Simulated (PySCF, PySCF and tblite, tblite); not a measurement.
**PhCHFCH2CH3 (C₉H₁₁F): conformers and averaged spectra**

Aim: find the conformers of PhCHFCH2CH3 (C₉H₁₁F) (`CC[C@@H](F)c1ccccc1`), weigh them, and average their properties.

Computed with tblite 0.8.0 (tight binding) and PySCF 2.14.0 (DFT, with response routines of our own); each step states its level. Atoms count from 0 throughout.

### 1 The starting structure

21 atoms, charge 0, multiplicity 1; geometry from: MMFF94s geometry.

Bonds of the start (Å): C0–C1 1.53, C0–H10 1.08, C0–H11 1.10, C0–H12 1.09, C1–C2 1.53, C1–H13 1.10, C1–H14 1.09, C2–C4 1.50, C2–F3 1.39, C2–H15 1.09, C4–C5 1.40, C4–C9 1.40, C5–C6 1.40, C5–H16 1.09, C6–C7 1.39, C6–H17 1.08, C7–C8 1.40, C7–H18 1.08, C8–C9 1.40, C8–H19 1.08, C9–H20 1.08.

### 2 GFN2-xTB relaxation, conformer 1

The job: settings as JSON, then the geometry in Å.

```
{"job": {"xc": "GFN2-xTB", "basis": "xTB", "kind": "relax"}, "charge": 0, "multiplicity": 1}
C     -2.219500    -0.583900     1.178100
C     -2.105000     0.606900     0.222700
C     -1.186100     0.336200    -0.972300
F     -1.342100     1.418200    -1.826600
C      0.253700     0.128400    -0.594600
C      1.085900     1.231700    -0.375300
C      2.428100     1.050500    -0.019900
C      2.948500    -0.236100     0.118800
C      2.127600    -1.348000    -0.112100
C      0.781300    -1.162800    -0.466200
H     -1.281900    -0.805900     1.673200
H     -2.967400    -0.362200     1.960700
H     -2.566400    -1.475400     0.655600
H     -1.739300     1.477700     0.785200
H     -3.101400     0.877500    -0.134900
H     -1.563500    -0.528400    -1.521800
H      0.701300     2.246100    -0.475800
H      3.065500     1.903600     0.156400
H      3.983000    -0.381000     0.396700
H      2.531100    -2.347600    -0.007600
H      0.157700    -2.028600    -0.640500
```

Launch:

```sh
$ OMP_NUM_THREADS=1 python ens_run.py task.json out
```

The driver reads the study from task.json and runs its stages one after another.

The log of the run:

```text
step      E/eV     max force
  0    -805.52362    0.856
  1    -805.56100    0.414
  2    -805.57338    0.230
  3    -805.58187    0.177
  4    -805.58446    0.130
  5    -805.58665    0.089
  6    -805.58772    0.090
  7    -805.58908    0.079
  8    -805.59015    0.076
  9    -805.59079    0.069
 10    -805.59119    0.044
 11    -805.59160    0.047
 12    -805.59200    0.043
 13    -805.59234    0.039
 14    -805.59234    0.039
 15    -805.59248    0.037
 16    -805.59284    0.027
 17    -805.59296    0.030
 18    -805.59324    0.032
 19    -805.59345    0.041
 20    -805.59375    0.048
 21    -805.59407    0.050
 22    -805.59439    0.043
 23    -805.59467    0.040
 24    -805.59494    0.039
 25    -805.59521    0.045
 26    -805.59548    0.047
 27    -805.59577    0.036
 28    -805.59605    0.034
 29    -805.59627    0.029
 30    -805.59640    0.021
 31    -805.59647    0.016
 32    -805.59655    0.026
 33    -805.59666    0.031
 34    -805.59679    0.026
 35    -805.59692    0.022
 36    -805.59703    0.024
 37    -805.59715    0.027
 38    -805.59730    0.031
 39    -805.59749    0.035
 40    -805.59770    0.034
 41    -805.59793    0.040
 42    -805.59816    0.035
 43    -805.59836    0.030
 44    -805.59849    0.019
 45    -805.59856    0.016
 46    -805.59860    0.012
 47    -805.59863    0.010
 48    -805.59866    0.009
 49    -805.59867    0.007
 50    -805.59868    0.005
 51    -805.59868    0.004
```

The energy fell by 0.075 eV, and the atoms moved 0.07 Å (root mean square).

GFN2-xTB relaxation, conformer 2:

The job: settings as JSON, then the geometry in Å.

```
{"job": {"xc": "GFN2-xTB", "basis": "xTB", "kind": "relax"}, "charge": 0, "multiplicity": 1}
C      3.273800    -0.570800     0.312300
C      1.745200    -0.691900     0.360500
C      1.068700     0.450800    -0.362200
F      1.465400     0.425900    -1.679900
C     -0.446200     0.370000    -0.225300
C     -1.230200    -0.128500    -1.287500
C     -2.611900    -0.211300    -1.164000
C     -3.228200     0.200900     0.021500
C     -2.465500     0.691000     1.072100
C     -1.086800     0.780700     0.952600
H      3.593900     0.363200     0.778200
H      3.732100    -1.403400     0.847500
H      3.618700    -0.580700    -0.710900
H      1.438800    -0.730800     1.417000
H      1.460700    -1.643300    -0.084100
H      1.392600     1.420400     0.044200
H     -0.749600    -0.446800    -2.206900
H     -3.208600    -0.607100    -1.983500
H     -4.315500     0.132000     0.118600
H     -2.951300     1.016800     1.994900
H     -0.504900     1.179900     1.784600
```

The log of the run:

```text
step      E/eV     max force
  0    -805.50868    1.066
  1    -805.54718    0.363
  2    -805.56061    0.285
  3    -805.56897    0.227
  4    -805.57190    0.137
  5    -805.57335    0.099
  6    -805.57444    0.090
  7    -805.57541    0.068
  8    -805.57605    0.055
  9    -805.57642    0.045
 10    -805.57667    0.046
 11    -805.57689    0.042
 12    -805.57709    0.035
 13    -805.57709    0.035
 14    -805.57718    0.024
 15    -805.57735    0.021
 16    -805.57741    0.023
 17    -805.57758    0.025
 18    -805.57769    0.021
 19    -805.57780    0.022
 20    -805.57791    0.026
 21    -805.57802    0.024
 22    -805.57812    0.023
 23    -805.57823    0.023
 24    -805.57834    0.025
 25    -805.57844    0.029
 26    -805.57852    0.021
 27    -805.57858    0.017
 28    -805.57862    0.015
 29    -805.57867    0.016
 30    -805.57873    0.021
 31    -805.57883    0.026
 32    -805.57898    0.028
 33    -805.57919    0.036
 34    -805.57942    0.039
 35    -805.57963    0.029
 36    -805.57981    0.028
 37    -805.57997    0.031
 38    -805.58012    0.030
 39    -805.58025    0.028
 40    -805.58035    0.019
 41    -805.58042    0.020
 42    -805.58049    0.020
 43    -805.58054    0.015
 44    -805.58059    0.015
 45    -805.58063    0.014
 46    -805.58068    0.017
 47    -805.58071    0.017
 48    -805.58074    0.012
 49    -805.58077    0.012
 50    -805.58079    0.011
 51    -805.58082    0.014
 52    -805.58084    0.016
 53    -805.58088    0.017
 54    -805.58093    0.017
 55    -805.58100    0.021
 56    -805.58110    0.022
 57    -805.58120    0.022
 58    -805.58131    0.025
 59    -805.58141    0.023
 60    -805.58150    0.022
 61    -805.58157    0.025
 62    -805.58164    0.021
 63    -805.58170    0.016
 64    -805.58175    0.014
 65    -805.58179    0.016
 66    -805.58184    0.018
 67    -805.58191    0.026
 68    -805.58200    0.024
 69    -805.58208    0.019
 70    -805.58213    0.017
 71    -805.58218    0.018
 72    -805.58224    0.022
 73    -805.58231    0.019
 74    -805.58237    0.013
 75    -805.58241    0.020
 76    -805.58244    0.013
 77    -805.58246    0.011
 78    -805.58249    0.009
 79    -805.58250    0.008
 80    -805.58251    0.008
 81    -805.58252    0.008
 82    -805.58253    0.008
 83    -805.58255    0.007
 84    -805.58256    0.010
 85    -805.58258    0.014
 86    -805.58261    0.013
 87    -805.58264    0.012
 88    -805.58268    0.014
 89    -805.58271    0.011
 90    -805.58273    0.012
 91    -805.58276    0.011
 92    -805.58278    0.010
 93    -805.58280    0.010
 94    -805.58281    0.008
 95    -805.58282    0.010
 96    -805.58284    0.009
 97    -805.58285    0.008
 98    -805.58287    0.009
 99    -805.58288    0.008
100    -805.58290    0.009
101    -805.58291    0.009
102    -805.58292    0.009
103    -805.58294    0.010
104    -805.58296    0.009
105    -805.58297    0.009
106    -805.58298    0.006
107    -805.58299    0.004
108    -805.58299    0.005
109    -805.58299    0.005
110    -805.58300    0.004
111    -805.58300    0.004
112    -805.58300    0.004
113    -805.58300    0.005
114    -805.58301    0.004
```

Relaxing gained 0.074 eV and moved the atoms by 0.14 Å on average (rms).

### 3 GFN2-xTB relaxation, conformer 3

The job: settings as JSON, then the geometry in Å.

```
{"job": {"xc": "GFN2-xTB", "basis": "xTB", "kind": "relax"}, "charge": 0, "multiplicity": 1}
C      2.455300     0.481900     0.635000
C      2.025700     0.325100    -0.830200
C      0.954800    -0.745800    -1.020400
F      1.447000    -1.929300    -0.592500
C     -0.380200    -0.392300    -0.375600
C     -1.158900     0.671500    -0.875200
C     -2.374000     0.996300    -0.280100
C     -2.829300     0.260200     0.816500
C     -2.072700    -0.808100     1.306000
C     -0.861200    -1.128400     0.714400
H      3.270500     1.196600     0.709700
H      1.619100     0.861200     1.249500
H      2.777500    -0.465500     1.069900
H      2.922200     0.018300    -1.392600
H      1.703100     1.298400    -1.214300
H      0.769500    -0.870900    -2.086300
H     -0.811600     1.260100    -1.720800
H     -2.969000     1.813000    -0.662100
H     -3.786800     0.508400     1.281800
H     -2.431600    -1.381300     2.158600
H     -0.278400    -1.952300     1.108200
```

The log of the run:

```text
step      E/eV     max force
  0    -805.47622    1.352
  1    -805.53064    0.318
  2    -805.54436    0.328
  3    -805.55241    0.311
  4    -805.55659    0.185
  5    -805.55916    0.106
  6    -805.56063    0.119
  7    -805.56205    0.102
  8    -805.56321    0.072
  9    -805.56403    0.068
 10    -805.56455    0.064
 11    -805.56501    0.061
 12    -805.56552    0.050
 13    -805.56600    0.056
 14    -805.56644    0.049
 15    -805.56695    0.067
 16    -805.56766    0.076
 17    -805.56848    0.072
 18    -805.56916    0.062
 19    -805.56959    0.058
 20    -805.56989    0.053
 21    -805.57021    0.048
 22    -805.57057    0.047
 23    -805.57094    0.042
 24    -805.57129    0.048
 25    -805.57160    0.038
 26    -805.57160    0.038
 27    -805.57174    0.027
 28    -805.57197    0.022
 29    -805.57207    0.024
 30    -805.57231    0.037
 31    -805.57247    0.037
 32    -805.57266    0.038
 33    -805.57288    0.050
 34    -805.57320    0.055
 35    -805.57354    0.047
 36    -805.57386    0.035
 37    -805.57414    0.036
 38    -805.57442    0.033
 39    -805.57468    0.034
 40    -805.57493    0.033
 41    -805.57516    0.034
 42    -805.57536    0.035
 43    -805.57554    0.029
 44    -805.57570    0.029
 45    -805.57589    0.029
 46    -805.57614    0.048
 47    -805.57646    0.045
 48    -805.57679    0.041
 49    -805.57707    0.038
 50    -805.57736    0.043
 51    -805.57772    0.050
 52    -805.57813    0.054
 53    -805.57852    0.048
 54    -805.57880    0.036
 55    -805.57903    0.046
 56    -805.57926    0.045
 57    -805.57947    0.031
 58    -805.57963    0.027
 59    -805.57975    0.025
 60    -805.57984    0.028
 61    -805.57993    0.026
 62    -805.58000    0.018
 63    -805.58006    0.017
 64    -805.58012    0.018
 65    -805.58017    0.017
 66    -805.58021    0.015
 67    -805.58024    0.011
 68    -805.58026    0.011
 69    -805.58030    0.014
 70    -805.58033    0.017
 71    -805.58037    0.018
 72    -805.58041    0.013
 73    -805.58043    0.011
 74    -805.58045    0.011
 75    -805.58047    0.014
 76    -805.58049    0.013
 77    -805.58051    0.010
 78    -805.58052    0.011
 79    -805.58054    0.013
 80    -805.58056    0.016
 81    -805.58059    0.014
 82    -805.58061    0.015
 83    -805.58064    0.015
 84    -805.58066    0.013
 85    -805.58069    0.013
 86    -805.58072    0.012
 87    -805.58076    0.015
 88    -805.58080    0.015
 89    -805.58084    0.016
 90    -805.58090    0.015
 91    -805.58093    0.012
 92    -805.58095    0.008
 93    -805.58096    0.010
 94    -805.58097    0.008
 95    -805.58098    0.008
 96    -805.58099    0.006
 97    -805.58100    0.005
 98    -805.58100    0.005
 99    -805.58101    0.005
100    -805.58101    0.006
101    -805.58102    0.006
102    -805.58102    0.008
103    -805.58103    0.008
104    -805.58104    0.007
105    -805.58105    0.005
106    -805.58105    0.004
107    -805.58106    0.004
108    -805.58106    0.006
109    -805.58107    0.006
110    -805.58107    0.005
111    -805.58107    0.005
112    -805.58108    0.006
113    -805.58109    0.008
114    -805.58110    0.009
115    -805.58111    0.007
116    -805.58112    0.008
117    -805.58113    0.009
118    -805.58114    0.007
119    -805.58115    0.006
120    -805.58115    0.006
121    -805.58116    0.006
122    -805.58116    0.004
123    -805.58117    0.003
```

Hardware: 1 thread of Arm Neoverse V2, shared host.

Gain 0.105 eV; displacement 0.15 Å root mean square.

### 4 DFT optimisation, start 1: PBE0-D3(BJ)/def2-SVP

The job: settings as JSON, then the geometry in Å.

```
{"job": {"kind": "geom", "xc": "PBE0", "basis": "def2-SVP", "d3": "d3bj", "grid": 1, "maxiter": 40}, "charge": 0, "multiplicity": 1}
C     -2.169822    -0.583352     1.168696
C     -2.073327     0.616698     0.237837
C     -1.199346     0.323597    -0.985575
F     -1.315059     1.392425    -1.862538
C      0.245077     0.125054    -0.611987
C      1.058630     1.224064    -0.368930
C      2.378060     1.045902     0.006270
C      2.892372    -0.231206     0.152261
C      2.085338    -1.330290    -0.088542
C      0.768054    -1.153748    -0.473381
H     -1.185782    -0.861674     1.539337
H     -2.804090    -0.346004     2.018880
H     -2.598045    -1.438320     0.649710
H     -1.648935     1.470673     0.769739
H     -3.067362     0.898353    -0.116141
H     -1.584380    -0.548513    -1.530528
H      0.656496     2.218793    -0.491506
H      3.005284     1.906441     0.187105
H      3.921664    -0.370285     0.448547
H      2.483927    -2.328568     0.018423
H      0.142325    -2.013099    -0.668148
```

The log of the run:

```text
step      E/eV     max force
  0    -12207.13718   0.7959
  1    -12207.19563   0.1951
  2    -12207.19568   0.0788
  3    -12207.19747   0.0385
  4    -12207.19737   0.0891
  5    -12207.19774   0.0099
```

It took 1.7 min on 1 thread of Arm Neoverse V2, shared host; peak memory 0.86 GiB.

The energy fell by 0.061 eV, and the atoms moved 0.08 Å (root mean square).

### 5 DFT optimisation, start 2: PBE0-D3(BJ)/def2-SVP

The job: settings as JSON, then the geometry in Å.

```
{"job": {"kind": "geom", "xc": "PBE0", "basis": "def2-SVP", "d3": "d3bj", "grid": 1, "maxiter": 40}, "charge": 0, "multiplicity": 1}
C      3.244223    -0.591864     0.326811
C      1.727806    -0.737031     0.290677
C      1.053274     0.490598    -0.328892
F      1.433082     0.580912    -1.657523
C     -0.446146     0.401680    -0.220907
C     -1.197883    -0.188060    -1.227458
C     -2.571824    -0.293537    -1.099798
C     -3.203117     0.179083     0.037394
C     -2.456403     0.763844     1.046754
C     -1.084310     0.877334     0.917556
H      3.533650     0.246192     0.957756
H      3.701718    -1.495804     0.721081
H      3.627744    -0.417701    -0.675637
H      1.332919    -0.869499     1.299388
H      1.450156    -1.610986    -0.302039
H      1.422462     1.409685     0.146047
H     -0.703774    -0.551026    -2.116061
H     -3.150121    -0.747672    -1.890789
H     -4.275101     0.094773     0.137430
H     -2.944746     1.136805     1.934952
H     -0.502530     1.339219     1.702788
```

The log of the run:

```text
step      E/eV     max force
  0    -12207.14702   0.9890
  1    -12207.20960   0.1844
  2    -12207.21246   0.1410
  3    -12207.21227   0.0885
  4    -12207.21194   0.1904
  5    -12207.21356   0.1037
  6    -12207.21397   0.0073
```

It took 2 min on 1 thread of Arm Neoverse V2, shared host; peak memory 0.85 GiB.

Relaxing gained 0.067 eV and moved the atoms by 0.11 Å on average (rms).

### 6 DFT optimisation, start 3: PBE0-D3(BJ)/def2-SVP

The job: settings as JSON, then the geometry in Å.

```
{"job": {"kind": "geom", "xc": "PBE0", "basis": "def2-SVP", "d3": "d3bj", "grid": 1, "maxiter": 40}, "charge": 0, "multiplicity": 1}
C      2.288069     0.445224     0.698035
C      2.035330     0.313581    -0.798926
C      0.937347    -0.709602    -1.115717
F      1.384816    -1.966278    -0.748237
C     -0.361334    -0.388352    -0.423499
C     -1.163317     0.630633    -0.923299
C     -2.344309     0.964756    -0.286728
C     -2.737938     0.280598     0.851749
C     -1.944666    -0.737602     1.350240
C     -0.758831    -1.069484     0.718150
H      3.109644     1.133799     0.879452
H      1.401537     0.818927     1.205725
H      2.548138    -0.522357     1.120346
H      2.951320    -0.008521    -1.298703
H      1.734518     1.275433    -1.216870
H      0.782365    -0.762211    -2.203172
H     -0.860602     1.160663    -1.815451
H     -2.961228     1.758722    -0.681359
H     -3.662280     0.539966     1.346380
H     -2.247036    -1.276031     2.236345
H     -0.140464    -1.864922     1.105066
```

The log of the run:

```text
step      E/eV     max force
  0    -12207.15682   0.8204
  1    -12207.21543   0.1761
  2    -12207.21700   0.0827
  3    -12207.21781   0.0364
  4    -12207.21788   0.0115
```

It took 88 s on 1 thread of Arm Neoverse V2, shared host; peak memory 0.87 GiB.

The energy fell by 0.061 eV, and the atoms moved 0.09 Å (root mean square).

### 7 Shieldings, conformer 1: wB97X-D/pcSseg-1 in chloroform

The job: settings as JSON, then the geometry in Å.

```
{"job": {"xc": "wB97X-D", "basis": "pcSseg-1", "solvent": "chloroform", "kind": "nmr", "pop": true}, "charge": 0, "multiplicity": 1}
C     -2.197027    -0.627694     1.160058
C     -2.094495     0.580385     0.245936
C     -1.196711     0.377650    -0.967602
F     -1.308744     1.504319    -1.760649
C      0.250066     0.153904    -0.613763
C      1.099547     1.248520    -0.426366
C      2.426342     1.053404    -0.050765
C      2.918163    -0.237189     0.145274
C      2.078284    -1.332907    -0.046611
C      0.752418    -1.137108    -0.430199
H     -1.220837    -0.893469     1.593090
H     -2.887463    -0.427831     1.992133
H     -2.576083    -1.511696     0.621848
H     -1.714032     1.453659     0.802421
H     -3.090053     0.859040    -0.137363
H     -1.564123    -0.480967    -1.559417
H      0.712744     2.255831    -0.594730
H      3.083652     1.915578     0.087094
H      3.959235    -0.389039     0.439996
H      2.459337    -2.347333     0.094011
H      0.100859    -2.000119    -0.594869
```

The log of the run:

```text
coarse grid: 17680 points
cycle   1  E = -449.0974673374  dE =  1.780e+00  |g| = 5.429e-01  |ddm| = 4.212e+00
cycle   2  E = -449.1095692300  dE = -1.210e-02  |g| = 5.726e-01  |ddm| = 8.931e-01
cycle   3  E = -449.1577589830  dE = -4.819e-02  |g| = 5.207e-02  |ddm| = 4.029e-01
cycle   4  E = -449.1582563272  dE = -4.973e-04  |g| = 2.659e-02  |ddm| = 7.836e-02
cycle   5  E = -449.1584206369  dE = -1.643e-04  |g| = 3.858e-03  |ddm| = 3.220e-02
cycle   6  E = -449.1584245663  dE = -3.929e-06  |g| = 1.273e-03  |ddm| = 5.395e-03
final grid: 171568 points
cycle   7  E = -449.2307911086  dE = -2.210e-04  |g| = 6.786e-03  |ddm| = 6.477e-02
cycle   8  E = -449.2307929137  dE = -1.805e-06  |g| = 7.079e-03  |ddm| = 1.424e-02
cycle   9  E = -449.2308002764  dE = -7.363e-06  |g| = 6.192e-04  |ddm| = 5.170e-03
cycle  10  E = -449.2308003746  dE = -9.812e-08  |g| = 3.012e-04  |ddm| = 1.568e-03
cycle  11  E = -449.2308003968  dE = -2.224e-08  |g| = 4.470e-05  |ddm| = 3.404e-04
cycle  12  E = -449.2308003977  dE = -9.128e-10  |g| = 1.716e-05  |ddm| = 1.395e-04
converged SCF energy = -449.2308003977

GIAO shielding tensors (ppm)
atom      isotropic    diamagn.    paramagn.     s11        s22        s33       span
  0 C      174.252     248.220     -73.968    168.021    171.655    183.081     15.059
  1 C      150.218     248.523     -98.305    134.705    147.935    168.014     33.310
  2 C       87.421     242.400    -154.979     58.296     70.905    133.061     74.765
  3 F      384.007     475.089     -91.082    337.465    399.769    414.787     77.322
  4 C       35.731     263.911    -228.180    -62.498      4.050    165.641    228.139
  5 C       52.955     250.247    -197.292    -57.667     34.252    182.279    239.947
  6 C       48.451     254.447    -205.996    -65.380     33.344    177.388    242.768
  7 C       49.584     254.657    -205.073    -62.488     34.422    176.818    239.307
  8 C       50.328     254.285    -203.957    -61.938     35.913    177.009    238.947
  9 C       51.226     252.616    -201.389    -56.768     39.840    170.606    227.374
 10 H       30.921      31.966      -1.045     25.246     32.351     35.167      9.921
 11 H       30.338      27.430       2.908     25.439     27.369     38.206     12.767
 12 H       30.554      29.839       0.715     26.944     27.823     36.894      9.950
 13 H       30.006      31.673      -1.667     25.902     29.806     34.310      8.408
 14 H       29.312      29.233       0.079     24.529     28.535     34.873     10.343
 15 H       26.120      31.292      -5.172     23.002     26.509     28.847      5.845
 16 H       23.509      32.419      -8.910     19.210     21.997     29.320     10.110
 17 H       23.608      29.330      -5.722     20.075     24.150     26.599      6.525
 18 H       23.751      28.685      -4.934     20.379     24.654     26.221      5.842
 19 H       23.755      29.846      -6.091     20.235     24.352     26.679      6.444
 20 H       24.045      33.416      -9.371     20.466     22.812     28.856      8.391
```

Wall time 49 s (1 thread of Arm Neoverse V2, shared host); peak memory 1.3 GiB.

In short: HOMO -9.01 eV, LUMO 1.34 eV; dipole 2.19 D.

### 8 Single-point energy, conformer 1: PBE0/def2-SVPD in chloroform

The job, as its differences from that of step 7:

```diff
@@ -1,2 +1,2 @@
-{"job": {"xc": "wB97X-D", "basis": "pcSseg-1", "solvent": "chloroform", "kind": "nmr", "pop": true}, "charge": 0, "multiplicity": 1}
+{"job": {"xc": "PBE0", "basis": "def2-SVPD", "solvent": "chloroform", "kind": "sp"}, "charge": 0, "multiplicity": 1}
 C     -2.197027    -0.627694     1.160058
```

The log of the run:

```text
coarse grid: 17680 points
cycle   1  E = -448.4878863952  dE =  1.268e+00  |g| = 5.193e-01  |ddm| = 1.780e+01
cycle   2  E = -448.4672751580  dE =  2.061e-02  |g| = 6.477e-01  |ddm| = 3.171e+00
cycle   3  E = -448.5474920699  dE = -8.022e-02  |g| = 7.310e-02  |ddm| = 1.387e+00
cycle   4  E = -448.5482914491  dE = -7.994e-04  |g| = 3.752e-02  |ddm| = 2.738e-01
cycle   5  E = -448.5486225507  dE = -3.311e-04  |g| = 7.845e-03  |ddm| = 1.284e-01
cycle   6  E = -448.5486357846  dE = -1.323e-05  |g| = 3.550e-03  |ddm| = 3.977e-02
cycle   7  E = -448.5486390714  dE = -3.287e-06  |g| = 4.629e-04  |ddm| = 1.066e-02
final grid: 171568 points
cycle   8  E = -448.6149987011  dE = -6.478e-05  |g| = 8.520e-03  |ddm| = 3.982e-01
cycle   9  E = -448.6149921906  dE =  6.510e-06  |g| = 1.048e-02  |ddm| = 7.770e-02
cycle  10  E = -448.6150171614  dE = -2.497e-05  |g| = 1.302e-03  |ddm| = 2.981e-02
cycle  11  E = -448.6150174664  dE = -3.051e-07  |g| = 2.533e-04  |ddm| = 3.436e-03
cycle  12  E = -448.6150174777  dE = -1.131e-08  |g| = 1.025e-04  |ddm| = 1.144e-03
cycle  13  E = -448.6150174802  dE = -2.459e-09  |g| = 4.222e-05  |ddm| = 4.734e-04
cycle  14  E = -448.6150174807  dE = -4.834e-10  |g| = 7.808e-06  |ddm| = 1.715e-04
converged SCF energy = -448.6150174807
```

Run time: 30 s. Hardware: 1 thread of Arm Neoverse V2, shared host; peak memory 1.2 GiB.

In short: HOMO -7.24 eV, LUMO -0.42 eV; dipole 2.21 D.

[end of part 1 of 3]
